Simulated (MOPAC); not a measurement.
# MoNH2SOF (SMILES [NH2][Mo](=[O])([F])=[S]): AM1 (COSMO benzene)

What is the vertical electron affinity of MoNH2SOF at AM1 (COSMO benzene)? 

Program for the calculation: MOPAC 23.2.5.

6 further runs of the same task are left out: 1 that didn't finish, 5 set aside as unsound or not needed.

## Step 1: Starting point

The species is MoNH2SOF (7 atoms), meant as a singlet with charge 0. As SMILES, `[NH2][Mo](=[O])([F])=[S]`. The shape comes from GFN2-xTB, which is rough for such elements, and wasn't checked as a minimum. This is one conformer, not always the lowest.

Bond lengths: N1–Mo2 1.888 Å, Mo2–O3 1.638 Å, Mo2–F4 1.791 Å, Mo2–S5 2.143 Å, N1–H6 1.024 Å, N1–H7 1.022 Å. Angles: N1–Mo2–O3 107.5°, N1–Mo2–F4 111.1°, N1–Mo2–S5 104.5°, O3–Mo2–F4 116.0°, O3–Mo2–S5 111.4°, F4–Mo2–S5 105.8°, Mo2–N1–H6 124.6°, Mo2–N1–H7 127.4°, H6–N1–H7 107.7°.

## Step 2: Energy and forces at AM1 (COSMO benzene)

mol.mop reads:

```
AM1 EPS=2.27 1SCF GRADIENTS THREADS=1 AUX(PRECISION=6)
FH2MoNOS charge 0

N
Mo 1 r2
O 2 r3 1 a3
F 2 r4 3 a4 1 d4
S 2 r5 3 a5 1 d5
H 1 r6 2 a6 3 d6
H 1 r7 6 a7 2 d7

r2 1.888331
r3 1.637973
a3 107.510880
r4 1.790686
a4 115.985940
d4 -125.046120
r5 2.142916
a5 111.358640
d5 113.900330
r6 1.023581
a6 124.621330
d6 -27.199820
r7 1.022438
a7 107.686690
d7 -173.848750
```

Started as:

```sh
$ mopac mol.mop
```

mol.out:

```text
MOPAC v23.2.5
AM1 CALCULATION RESULTS
[...]
           Empirical Formula: H2 N O Mo F S  =     7 atoms
      MOLECULAR POINT GROUP   :   C1
[...]
     SCF FIELD WAS ACHIEVED
[...]
          FINAL HEAT OF FORMATION =       -103.61766 KCAL/MOL =    -433.53629 KJ/MOL
          VAN DER WAALS AREA      =        125.38 SQUARE ANGSTROMS
          DIELECTRIC ENERGY       =         -0.28087 EV
          COSMO AREA              =        125.38 SQUARE ANGSTROMS
          COSMO VOLUME            =        117.20 CUBIC ANGSTROMS
          GRADIENT NORM           =         73.20070          =       27.66726 PER ATOM
          IONIZATION POTENTIAL    =         10.309943 EV
          HOMO LUMO ENERGIES (EV) =        -10.310 -1.589
          NO. OF FILLED LEVELS    =         16
          MOLECULAR WEIGHT        =        179.0203         POINT GROUP:  C1
[...]
                             CARTESIAN COORDINATES
   1    N        0.000000000     0.000000000     0.000000000
   2   Mo        1.888331000     0.000000000     0.000000000
   3    O        2.381175614     1.562069056     0.000000000
   4    F        2.533743694    -1.026347437     1.317804896
   5    S        2.424598821    -0.987580447    -1.824606990
   6    H       -0.581547690     0.749183577     0.385025084
   7    H       -0.620519916    -0.669051100    -0.461199657
           Empirical Formula: H2 N O Mo F S  =     7 atoms
      MOLECULAR POINT GROUP   :   C1
[...]
              NET ATOMIC CHARGES AND DIPOLE CONTRIBUTIONS
  ATOM NO.   TYPE          CHARGE      No. of ELECS.   s-Pop       p-Pop       d-Pop
    1          N          -0.602677        5.6027     1.50084     4.10184
    2         Mo           1.411384        4.5886     0.62005     0.36431     3.60425
    3          O          -0.464206        6.4642     1.88981     4.57439
    4          F          -0.281513        7.2815     1.88323     5.39828
    5          S          -0.570918        6.5709     1.93953     4.63139
    6          H           0.248401        0.7516     0.75160
    7          H           0.259530        0.7405     0.74047
 DIPOLE           X         Y         Z       TOTAL
 POINT-CHG.    -4.050     0.673     3.106     5.148
 HYBRID        -0.764     0.315     0.843     1.180
 SUM           -4.814     0.988     3.949     6.304
[...]
 * JOB ENDED NORMALLY *
[...]
```

It took 0.04 s on 1 thread of Intel Xeon 6975P-C (Granite Rapids), shared host.

## Step 3: The doublet anion, same level

mol.mop, as its differences from that of step 2:

```diff
@@ -1,3 +1,3 @@
-AM1 EPS=2.27 1SCF GRADIENTS THREADS=1 AUX(PRECISION=6)
-FH2MoNOS charge 0
+AM1 UHF 1SCF CHARGE=-1 EPS=2.27 GRADIENTS AUX(PRECISION=6) THREADS=1
+FH2MoNOS
```

Started as:

```sh
$ mopac mol.mop
```

mol.out:

```text
MOPAC v23.2.5
AM1 CALCULATION RESULTS
[...]
           Empirical Formula: H2 N O Mo F S  =     7 atoms
      MOLECULAR POINT GROUP   :   C1
[...]
     SCF FIELD WAS ACHIEVED
[...]
          FINAL HEAT OF FORMATION =       -181.97379 KCAL/MOL =    -761.37833 KJ/MOL
          VAN DER WAALS AREA      =        125.38 SQUARE ANGSTROMS
          DIELECTRIC ENERGY       =         -1.39554 EV
          COSMO AREA              =        125.38 SQUARE ANGSTROMS
          COSMO VOLUME            =        117.20 CUBIC ANGSTROMS
          GRADIENT NORM           =        124.52450          =       47.06584 PER ATOM
          IONIZATION POTENTIAL    =          5.002939 EV
          ALPHA SOMO LUMO (EV)    =         -5.003  2.873
          BETA  SOMO LUMO (EV)    =         -6.788  3.259
          NO. OF ALPHA ELECTRONS  =         17
          NO. OF BETA  ELECTRONS  =         16
          MOLECULAR WEIGHT        =        179.0203         POINT GROUP:  C1
[...]
                             CARTESIAN COORDINATES
   1    N        0.000000000     0.000000000     0.000000000
   2   Mo        1.888331000     0.000000000     0.000000000
   3    O        2.381175614     1.562069056     0.000000000
   4    F        2.533743694    -1.026347437     1.317804896
   5    S        2.424598821    -0.987580447    -1.824606990
   6    H       -0.581547690     0.749183577     0.385025084
   7    H       -0.620519916    -0.669051100    -0.461199657
           Empirical Formula: H2 N O Mo F S  =     7 atoms
      MOLECULAR POINT GROUP   :   C1
[...]
              NET ATOMIC CHARGES AND DIPOLE CONTRIBUTIONS
  ATOM NO.   TYPE          CHARGE      No. of ELECS.   s-Pop       p-Pop       d-Pop
    1          N          -0.636242        5.6362     1.49807     4.13817
    2         Mo           1.229008        4.7710     0.62629     0.36564     3.77906
    3          O          -0.625069        6.6251     1.88545     4.73961
    4          F          -0.352617        7.3526     1.88084     5.47178
    5          S          -1.000419        7.0004     1.93177     5.06865
    6          H           0.187394        0.8126     0.81261
    7          H           0.197945        0.8021     0.80205
 DIPOLE           X         Y         Z       TOTAL
 POINT-CHG.    -3.830     1.132     5.544     6.833
 HYBRID        -0.778     0.285     0.736     1.108
 SUM           -4.608     1.417     6.280     7.917
[...]
                    (S**2)  =    0.753747
[...]
 * JOB ENDED NORMALLY *
[...]
```

Wall time 0.04 s (1 thread of Intel Xeon 6975P-C (Granite Rapids), shared host).

## Step 4: What came out

Level: AM1 (COSMO benzene).

| quantity | value |
| --- | --- |
| singlet MoNH2SOF: dipole moment | 6.30 D |
| singlet MoNH2SOF: HOMO energy | -10.31 eV |
| singlet MoNH2SOF: LUMO energy | -1.59 eV |
| singlet MoNH2SOF: HOMO–LUMO gap | 8.72 eV |
| singlet MoNH2SOF: heat of formation | -103.6 kcal/mol |
| doublet anion: HOMO energy (over α and β) | -5.00 eV |
| doublet anion: LUMO energy (over α and β) | 2.87 eV |
| doublet anion: heat of formation | -182.0 kcal/mol |
| doublet anion: ⟨S²⟩ | 0.754 |
| vertical electron affinity (to the doublet anion) | 3.398 eV |

**Reading.** At fixed nuclei the extra electron is bound by 3.40 eV (78 kcal/mol). A minimal valence basis can't be trusted even for the sign of an electron affinity.
